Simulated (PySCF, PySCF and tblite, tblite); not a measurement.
# C8H14Cl+: a path driven as a shift of bonds, and NMR exchange

How fast is a shift of bonds in C8H14Cl+ (`C[C+](C)[C@@H]1CC[C@H]1CCl`), and when do the exchanging lines merge?

Computed with tblite 0.8.0 (tight binding) and PySCF 2.14.0 (DFT, with response routines of our own); each step states its level. Atoms count from 0 throughout.

### 1 The starting structure

23 atoms, charge 1, multiplicity 1; geometry from: force field or distance geometry start.

Bonds of the start (Å): C0–C1 1.48, C0–H10 1.09, C0–H11 1.10, C0–H9 1.10, C1–C2 1.50, C1–C3 1.49, C2–H12 1.08, C2–H13 1.09, C2–H14 1.10, C3–C4 1.54, C3–C6 1.57, C3–H15 1.12, C4–C5 1.54, C4–H16 1.10, C4–H17 1.09, C5–C6 1.55, C5–H18 1.09, C5–H19 1.11, C6–C7 1.53, C6–H20 1.10, C7–Cl8 1.77, C7–H21 1.10, C7–H22 1.09.

### 2 GFN2-xTB relaxation, start minimum

The job: settings as JSON, then the geometry in Å.

```
{"job": {"xc": "GFN2-xTB", "basis": "xTB", "kind": "relax"}, "charge": 1, "multiplicity": 1}
C     -2.489600     0.584200     0.629200
C     -1.307100    -0.204700     0.203900
C     -1.452700    -1.692900     0.090100
C      0.051800     0.395700     0.348700
C      0.263000     1.745600    -0.363200
C      1.701100     1.292300    -0.673600
C      1.183600    -0.163100    -0.577800
C      2.130700    -1.250500    -0.080700
Cl     2.872900    -0.907400     1.488300
H     -2.885800     0.222000     1.592800
H     -2.265900     1.647300     0.742500
H     -3.294600     0.494700    -0.117400
H     -0.854900    -2.085300    -0.717100
H     -1.167100    -2.184500     1.015900
H     -2.504900    -1.944900    -0.129300
H      0.333900     0.445500     1.428500
H     -0.341700     1.892700    -1.270200
H      0.176200     2.634200     0.255600
H      2.099400     1.592600    -1.640900
H      2.428100     1.592400     0.107800
H      0.784800    -0.480100    -1.548500
H      1.591200    -2.203000     0.015700
H      2.943100    -1.395800    -0.790400
```

Launch:

```bash
$ OMP_NUM_THREADS=1 python ens_run.py task.json out
```

The driver reads the study from task.json and runs its stages one after another.

Standard output:

```text
step      E/eV     max force
  0    -771.03015    2.559
  1    -771.24478    1.513
  2    -771.35659    0.784
  3    -771.39011    0.429
  4    -771.40471    0.308
  5    -771.41577    0.260
  6    -771.43094    0.338
  7    -771.44212    0.277
  8    -771.45150    0.276
  9    -771.46159    0.324
 10    -771.47464    0.290
 11    -771.48840    0.281
 12    -771.50009    0.203
 13    -771.50941    0.254
 14    -771.51876    0.301
 15    -771.52931    0.252
 16    -771.53898    0.210
 17    -771.54660    0.205
 18    -771.55345    0.195
 19    -771.56051    0.209
 20    -771.56743    0.190
 21    -771.57317    0.146
 22    -771.57833    0.189
 23    -771.58495    0.214
 24    -771.59467    0.255
 25    -771.60531    0.229
 26    -771.61215    0.145
 27    -771.61522    0.129
 28    -771.61742    0.125
 29    -771.62046    0.178
 30    -771.62390    0.179
 31    -771.62638    0.163
 32    -771.62787    0.077
 33    -771.62875    0.066
 34    -771.62979    0.089
 35    -771.63054    0.068
 36    -771.63119    0.050
 37    -771.63166    0.048
 38    -771.63228    0.078
 39    -771.63307    0.098
 40    -771.63394    0.076
 41    -771.63466    0.057
 42    -771.63525    0.048
 43    -771.63588    0.074
 44    -771.63671    0.090
 45    -771.63763    0.069
 46    -771.63841    0.064
 47    -771.63899    0.057
 48    -771.63949    0.048
 49    -771.63996    0.051
 50    -771.64034    0.045
 51    -771.64059    0.040
 52    -771.64078    0.039
 53    -771.64100    0.036
 54    -771.64127    0.053
 55    -771.64158    0.047
 56    -771.64187    0.034
 57    -771.64213    0.038
 58    -771.64241    0.043
 59    -771.64273    0.056
 60    -771.64306    0.046
 61    -771.64338    0.039
 62    -771.64371    0.052
 63    -771.64411    0.052
 64    -771.64453    0.057
 65    -771.64489    0.041
 66    -771.64512    0.033
 67    -771.64529    0.032
 68    -771.64546    0.034
 69    -771.64567    0.036
 70    -771.64585    0.030
 71    -771.64602    0.032
 72    -771.64617    0.030
 73    -771.64635    0.033
 74    -771.64654    0.033
 75    -771.64673    0.033
 76    -771.64691    0.030
 77    -771.64710    0.032
 78    -771.64731    0.037
 79    -771.64753    0.030
 80    -771.64771    0.034
 81    -771.64789    0.025
 82    -771.64804    0.026
 83    -771.64817    0.024
 84    -771.64826    0.026
 85    -771.64832    0.022
 86    -771.64838    0.013
 87    -771.64843    0.012
 88    -771.64847    0.016
 89    -771.64851    0.016
 90    -771.64854    0.010
 91    -771.64856    0.010
 92    -771.64858    0.010
 93    -771.64860    0.011
 94    -771.64862    0.010
 95    -771.64864    0.008
 96    -771.64866    0.011
 97    -771.64868    0.013
 98    -771.64872    0.020
 99    -771.64877    0.021
100    -771.64882    0.015
101    -771.64886    0.013
102    -771.64889    0.014
103    -771.64893    0.017
104    -771.64898    0.017
105    -771.64902    0.014
106    -771.64906    0.017
107    -771.64910    0.021
108    -771.64916    0.025
109    -771.64923    0.019
110    -771.64928    0.014
111    -771.64932    0.013
112    -771.64935    0.014
113    -771.64940    0.017
114    -771.64945    0.016
115    -771.64948    0.011
116    -771.64952    0.015
117    -771.64956    0.013
118    -771.64960    0.015
119    -771.64965    0.016
120    -771.64970    0.016
121    -771.64976    0.021
122    -771.64984    0.020
123    -771.64992    0.022
124    -771.64999    0.025
125    -771.65008    0.022
126    -771.65016    0.023
127    -771.65028    0.029
128    -771.65039    0.027
129    -771.65052    0.032
130    -771.65068    0.034
131    -771.65099    0.040
132    -771.65130    0.052
133    -771.65174    0.054
134    -771.65210    0.046
135    -771.65247    0.057
136    -771.65047    0.274
137    -771.65300    0.041
138    -771.65323    0.034
139    -771.65406    0.108
140    -771.65444    0.051
141    -771.65496    0.029
142    -771.65517    0.029
143    -771.65530    0.027
144    -771.65551    0.029
145    -771.65576    0.041
146    -771.65599    0.043
147    -771.65624    0.058
148    -771.65648    0.061
149    -771.65683    0.046
150    -771.65736    0.045
151    -771.65770    0.056
152    -771.65816    0.073
153    -771.65869    0.056
154    -771.65901    0.110
155    -771.65976    0.037
156    -771.66009    0.038
157    -771.66081    0.065
158    -771.66112    0.066
159    -771.66152    0.040
160    -771.66188    0.046
161    -771.66211    0.031
162    -771.66232    0.030
163    -771.66271    0.030
164    -771.66289    0.033
165    -771.66313    0.037
166    -771.66331    0.025
167    -771.66344    0.025
168    -771.66352    0.026
169    -771.66360    0.022
170    -771.66369    0.023
171    -771.66381    0.023
172    -771.66391    0.023
173    -771.66406    0.022
174    -771.66420    0.027
175    -771.66434    0.024
176    -771.66444    0.024
177    -771.66452    0.020
178    -771.66460    0.019
179    -771.66467    0.015
180    -771.66473    0.015
181    -771.66477    0.014
182    -771.66480    0.011
183    -771.66483    0.010
184    -771.66486    0.010
185    -771.66487    0.009
186    -771.66489    0.007
187    -771.66490    0.006
188    -771.66491    0.006
189    -771.66493    0.007
190    -771.66494    0.007
191    -771.66494    0.007
192    -771.66495    0.005
193    -771.66496    0.005
194    -771.66496    0.004
195    -771.66496    0.003
```

Hardware: 1 thread of Arm Neoverse V1, shared host.

Gain 0.635 eV; displacement 0.48 Å root mean square.

### 3 Relaxed scan, to the middle

The job: settings as JSON, then the geometry in Å.

```
{"job": {"xc": "GFN2-xTB", "basis": "xTB", "coordinate": [["d", [20, 6], 1], ["d", [20, 1], -1]], "kind": "drive"}, "charge": 1, "multiplicity": 1}
C     -2.424874     0.606911     0.546050
C     -1.272417    -0.271951     0.359162
C     -1.489483    -1.713500     0.264760
C      0.037660     0.284891     0.275211
C      0.312959     1.738443    -0.133737
C      1.535582     1.248770    -0.926967
C      1.132011    -0.221763    -0.711837
C      2.185562    -1.132576    -0.109365
Cl     2.557666    -0.631054     1.577759
H     -3.308175     0.076613     0.892409
H     -2.191478     1.443841     1.204166
H     -2.669318     1.061341    -0.421147
H     -0.594985    -2.267204    -0.002304
H     -1.861826    -2.084608     1.224327
H     -2.292174    -1.930094    -0.443822
H      0.536566     0.093844     1.262449
H     -0.467486     2.162032    -0.761503
H      0.530593     2.431213     0.674096
H      1.568073     1.565716    -1.965002
H      2.477456     1.495184    -0.446015
H      0.717449    -0.687347    -1.606559
H      1.861981    -2.172285    -0.064630
H      3.113903    -1.069434    -0.677422
```

Standard output:

```text
point  coordinate     E/eV
  0     -1.592     -771.64518
  1     -1.440     -771.60372
  2     -1.277     -771.57616
  3     -1.128     -771.52488
  4     -0.974     -771.46246
  5     -0.825     -771.37133
  6     -0.674     -771.25337
  7     -0.518     -771.11587
  8     -0.350     -770.98427
  9     -0.182     -770.88732
 10     -0.019     -770.82039
```

The highest point is number 10, 19.0 kcal/mol above the first.

### 4 Relaxed scan, from the middle, back

The job: settings as JSON, then the geometry in Å.

```
{"job": {"xc": "GFN2-xTB", "basis": "xTB", "coordinate": [["d", [20, 6], 1], ["d", [20, 1], -1]], "kind": "drive"}, "charge": 1, "multiplicity": 1}
C     -2.034703     0.488208    -0.445737
C     -0.908894    -0.303205     0.161060
C     -1.282566    -1.653020     0.706054
C      0.198956     0.391088     0.894506
C      0.463970     1.839843     0.479754
C      1.092226     1.323871    -0.829291
C      0.885718    -0.111530    -0.364256
C      1.899931    -1.209719    -0.452161
Cl     3.184047    -0.856293     0.765854
H     -2.713905    -0.159624    -0.995207
H     -2.592209     0.954806     0.366602
H     -1.697523     1.278844    -1.109444
H     -0.432676    -2.175045     1.137455
H     -2.008389    -1.498538     1.504697
H     -1.750603    -2.285396    -0.045434
H      0.438018     0.047154     1.890918
H     -0.406433     2.482405     0.394246
H      1.188779     2.320736     1.129354
H      0.608350     1.606876    -1.761447
H      2.153405     1.548908    -0.911012
H     -0.185637    -0.555874    -0.869084
H      1.490948    -2.191227    -0.213125
H      2.374154    -1.233260    -1.433771
```

Standard output:

```text
point  coordinate     E/eV
  0     -0.197     -770.89512
  1     -0.362     -770.99364
  2     -0.524     -771.12407
  3     -0.676     -771.25750
  4     -0.823     -771.37132
  5     -0.967     -771.45966
  6     -1.113     -771.52059
  7     -1.261     -771.57017
```

### 5 Relaxed scan, from the middle, on

job is that of step 4.

Standard output:

```text
point  coordinate     E/eV
  0      0.123     -770.76907
  1      0.289     -770.72284
  2      0.461     -770.71594
  3      0.629     -770.74982
  4      0.793     -770.80401
  5      0.954     -770.86789
  6      1.119     -770.95864
  7      1.266     -771.02617
```

The highest point is number 2, 1.2 kcal/mol above the first.

### 6 Nudged elastic band, leg 1

The job: settings as JSON, then the geometry in Å.

```
{"job": {"xc": "GFN2-xTB", "basis": "xTB", "kind": "neb"}, "charge": 1, "multiplicity": 1}
C     -2.432325     0.594241     0.531777
C     -1.272441    -0.277602     0.359965
C     -1.477847    -1.721900     0.282492
C      0.033733     0.288525     0.275200
C      0.299360     1.742612    -0.137672
C      1.524529     1.259376    -0.930897
C      1.130395    -0.213182    -0.712549
C      2.189586    -1.117271    -0.110282
Cl     2.563913    -0.609340     1.574129
H     -3.312650     0.061497     0.881898
H     -2.208048     1.442109     1.178977
H     -2.676884     1.032398    -0.442927
H     -0.581511    -2.270797     0.011289
H     -1.832992    -2.084404     1.252047
H     -2.288233    -1.954401    -0.411883
H      0.535108     0.102680     1.261903
H     -0.483761     2.160700    -0.765642
H      0.513479     2.437847     0.668941
H      1.553660     1.574456    -1.969585
H      2.465301     1.513271    -0.451624
H      0.716956    -0.682743    -1.605759
H      1.870784    -2.158307    -0.061908
H      3.115989    -1.051388    -0.681186
```

Standard output:

```text
image   E - E0 / eV
  0       0.0000
  1       0.0279
  2       0.1186
  3       0.3144
  4       0.6734
  5       0.5539
  6       0.4751
```

Hardware: 1 thread of Arm Neoverse V1, shared host.

The highest point is number 4, 15.5 kcal/mol above the first.

### 7 Saddle search, leg 1

The job: settings as JSON, then the geometry in Å.

```
{"job": {"xc": "GFN2-xTB", "basis": "xTB", "kind": "saddle"}, "charge": 1, "multiplicity": 1}
C     -2.165728     0.489962    -0.320156
C     -0.982367    -0.444254    -0.091988
C     -1.414172    -1.665030     0.716400
C      0.206590     0.261612     0.639045
C      0.425915     1.772635     0.389891
C      1.459504     1.399524    -0.690335
C      1.452670     0.010399    -0.146633
C      2.122211    -1.219279    -0.575315
Cl     3.088630    -0.564559     0.800891
H     -2.999291    -0.092100    -0.704326
H     -2.480196     0.962650     0.605885
H     -1.939304     1.255236    -1.057023
H     -0.572901    -2.312038     0.953977
H     -1.885508    -1.355318     1.645988
H     -2.135772    -2.247370     0.150438
H      0.198513    -0.042523     1.684416
H     -0.429911     2.353944     0.071084
H      0.883871     2.257145     1.249147
H      1.035474     1.413333    -1.697465
H      2.403654     1.937768    -0.718547
H     -0.627209    -0.781122    -1.072932
H      1.670419    -2.175063    -0.328312
H      2.684905    -1.215553    -1.504130
```

Standard output:

```text
step      E/eV     max force
  0    -770.99167   0.0404
  1    -770.99847   0.0658
  2    -771.00108   0.0609
  3    -771.00098   0.1697
  4    -771.00035   0.0523
  5    -771.00252   0.0530
  6    -771.00668   0.0331
  7    -771.01122   0.0473
  8    -771.01131   0.0402
  9    -771.01401   0.1020
 10    -771.01255   0.0286
 11    -771.01001   0.0236
 12    -771.00617   0.0399
 13    -771.00257   0.0480
 14    -770.99963   0.0452
 15    -770.99693   0.0650
 16    -770.99645   0.0353
 17    -770.99687   0.0724
 18    -770.99671   0.0126
 19    -770.99738   0.0234
 20    -770.99870   0.0287
 21    -771.00046   0.0158
 22    -771.00343   0.0566
 23    -771.00168   0.0102
 24    -771.00343   0.0233
 25    -771.00523   0.0271
 26    -771.00713   0.0158
 27    -771.00980   0.0347
 28    -771.00821   0.0110
 29    -771.00974   0.0166
 30    -771.01129   0.0211
 31    -771.01292   0.0135
 32    -771.01520   0.0245
 33    -771.01751   0.0356
 34    -771.01994   0.0307
 35    -771.02326   0.0418
 36    -771.02670   0.0273
 37    -771.03087   0.0810
 38    -771.02859   0.0145
 39    -771.03107   0.0282
 40    -771.03340   0.0345
 41    -771.03565   0.0179
 42    -771.03813   0.0469
 43    -771.03677   0.0095
 44    -771.03816   0.0177
 45    -771.03935   0.0199
 46    -771.04033   0.0095
 47    -771.04115   0.0292
 48    -771.04075   0.0046
 49    -771.04117   0.0086
 50    -771.04140   0.0108
 51    -771.04144   0.0014
lowest wavenumbers (cm-1): -62.6 67.7 134.2 182.1 208.9 239.4
```

Point group C1; 1 imaginary mode, 63i cm⁻¹, carried by C2, C0. It was not shown to link both ends.

### 8 Saddle search, leg 1

The job: settings as JSON, then the geometry in Å.

```
{"job": {"xc": "GFN2-xTB", "basis": "xTB", "kind": "saddle"}, "charge": 1, "multiplicity": 1}
C     -2.041772     0.504802    -0.441170
C     -0.883945    -0.356207     0.032864
C     -1.301196    -1.650429     0.708319
C      0.205011     0.362184     0.861731
C      0.432043     1.827164     0.476820
C      1.155141     1.330082    -0.791798
C      1.035954    -0.072748    -0.279130
C      1.950671    -1.215674    -0.471174
Cl     3.300173    -0.847787     0.681540
H     -2.765706    -0.117945    -0.962022
H     -2.526910     0.956465     0.421787
H     -1.731646     1.295991    -1.117930
H     -0.450409    -2.197354     1.106345
H     -1.957730    -1.404753     1.541250
H     -1.843702    -2.297599     0.023395
H      0.303039     0.031494     1.886612
H     -0.451310     2.441592     0.342592
H      1.103301     2.322890     1.172431
H      0.682461     1.550682    -1.747683
H      2.200077     1.631505    -0.861183
H     -0.321686    -0.653883    -0.928049
H      1.535484    -2.180322    -0.180196
H      2.372657    -1.260149    -1.475350
```

Standard output:

```text
step      E/eV     max force
  0    -770.71594   0.0997
  1    -770.71720   0.0540
  2    -770.71747   0.0164
  3    -770.71741   0.0352
  4    -770.71752   0.0014
lowest wavenumbers (cm-1): -393.2 55.6 104.0 145.8 198.1 205.4
```

Point group C1; 1 imaginary mode, 393i cm⁻¹, carried by C6, H20, C1. Steps downhill from it reached both ends.

### 9 Shieldings, start: B3LYP/pcSseg-1 in tetrahydrofuran

The job: settings as JSON, then the geometry in Å.

```
{"job": {"kind": "nmr", "xc": "B3LYP", "basis": "pcSseg-1", "solvent": "tetrahydrofuran", "pop": false}, "charge": 1, "multiplicity": 1}
C     -2.424874     0.606911     0.546050
C     -1.272417    -0.271951     0.359162
C     -1.489483    -1.713500     0.264760
C      0.037660     0.284891     0.275211
C      0.312959     1.738443    -0.133737
C      1.535582     1.248770    -0.926967
C      1.132011    -0.221763    -0.711837
C      2.185562    -1.132576    -0.109365
Cl     2.557666    -0.631054     1.577759
H     -3.308175     0.076613     0.892409
H     -2.191478     1.443841     1.204166
H     -2.669318     1.061341    -0.421147
H     -0.594985    -2.267204    -0.002304
H     -1.861826    -2.084608     1.224327
H     -2.292174    -1.930094    -0.443822
H      0.536566     0.093844     1.262449
H     -0.467486     2.162032    -0.761503
H      0.530593     2.431213     0.674096
H      1.568073     1.565716    -1.965002
H      2.477456     1.495184    -0.446015
H      0.717449    -0.687347    -1.606559
H      1.861981    -2.172285    -0.064630
H      3.113903    -1.069434    -0.677422
```

Standard output:

```text
coarse grid: 18992 points
cycle   1  E = -773.0789498465  dE =  1.200e+00  |g| = 4.796e-01  |ddm| = 4.303e+00
cycle   2  E = -773.0398343992  dE =  3.912e-02  |g| = 6.322e-01  |ddm| = 1.003e+00
cycle   3  E = -773.1338641929  dE = -9.403e-02  |g| = 9.906e-02  |ddm| = 5.662e-01
cycle   4  E = -773.1360675602  dE = -2.203e-03  |g| = 3.411e-02  |ddm| = 1.196e-01
cycle   5  E = -773.1363545872  dE = -2.870e-04  |g| = 8.904e-03  |ddm| = 3.606e-02
cycle   6  E = -773.1363724524  dE = -1.787e-05  |g| = 2.886e-03  |ddm| = 9.756e-03
cycle   7  E = -773.1363745632  dE = -2.111e-06  |g| = 5.448e-04  |ddm| = 3.444e-03
final grid: 176624 points
cycle   8  E = -773.2054320281  dE = -6.074e-05  |g| = 8.318e-03  |ddm| = 3.851e-02
cycle   9  E = -773.2054215184  dE =  1.051e-05  |g| = 1.055e-02  |ddm| = 1.649e-02
cycle  10  E = -773.2054498359  dE = -2.832e-05  |g| = 1.048e-03  |ddm| = 1.006e-02
cycle  11  E = -773.2054500873  dE = -2.514e-07  |g| = 2.753e-04  |ddm| = 1.208e-03
cycle  12  E = -773.2054501058  dE = -1.849e-08  |g| = 7.919e-05  |ddm| = 3.021e-04
cycle  13  E = -773.2054501071  dE = -1.333e-09  |g| = 2.609e-05  |ddm| = 9.765e-05
cycle  14  E = -773.2054501073  dE = -1.630e-10  |g| = 3.839e-06  |ddm| = 2.281e-05
converged SCF energy = -773.2054501073

GIAO shielding tensors (ppm)
atom      isotropic    diamagn.    paramagn.     s11        s22        s33       span
  0 C      136.691     248.751    -112.060     98.282    148.191    163.602     65.320
  1 C     -153.835     262.578    -416.413   -330.396   -278.595    147.485    477.881
  2 C      139.039     250.889    -111.850    100.548    153.659    162.911     62.364
  3 C      103.535     257.590    -154.055     68.756    110.746    131.104     62.349
  4 C      147.354     250.555    -103.201    121.803    145.182    175.076     53.273
  5 C      157.897     253.557     -95.659    144.698    155.761    173.233     28.535
  6 C      117.695     249.731    -132.036     81.483    119.735    151.866     70.383
  7 C      119.129     247.029    -127.900     84.651    125.536    147.201     62.549
  8 Cl     839.926    1148.724    -308.797    707.646    840.335    971.798    264.151
  9 H       28.098      27.223       0.875     24.498     27.834     31.962      7.464
 10 H       28.196      29.394      -1.198     24.068     28.725     31.795      7.727
 11 H       28.243      28.385      -0.141     24.131     27.633     32.967      8.835
 12 H       28.395      32.532      -4.137     23.726     29.781     31.677      7.951
 13 H       28.224      27.170       1.053     24.562     26.834     33.276      8.713
 14 H       28.072      27.955       0.117     24.736     26.755     32.723      7.987
 15 H       24.786      30.806      -6.020     20.478     21.713     32.168     11.690
 16 H       29.111      32.901      -3.789     25.253     28.342     33.739      8.486
 17 H       28.834      30.671      -1.837     25.285     26.853     34.365      9.080
 18 H       29.558      30.602      -1.045     25.669     26.591     36.413     10.744
 19 H       29.527      31.703      -2.177     25.696     29.513     33.371      7.675
 20 H       27.700      33.573      -5.873     25.455     27.065     30.579      5.123
 21 H       27.275      29.720      -2.445     21.460     26.342     34.023     12.563
 22 H       27.466      28.170      -0.704     22.060     26.307     34.031     11.971
```

Run time: 50 s. Hardware: 1 thread of Arm Neoverse V1, shared host; peak memory 1.2 GiB.

This run: HOMO -8.97 eV, LUMO -4.25 eV.

(Part 1 of 2 ends here.)
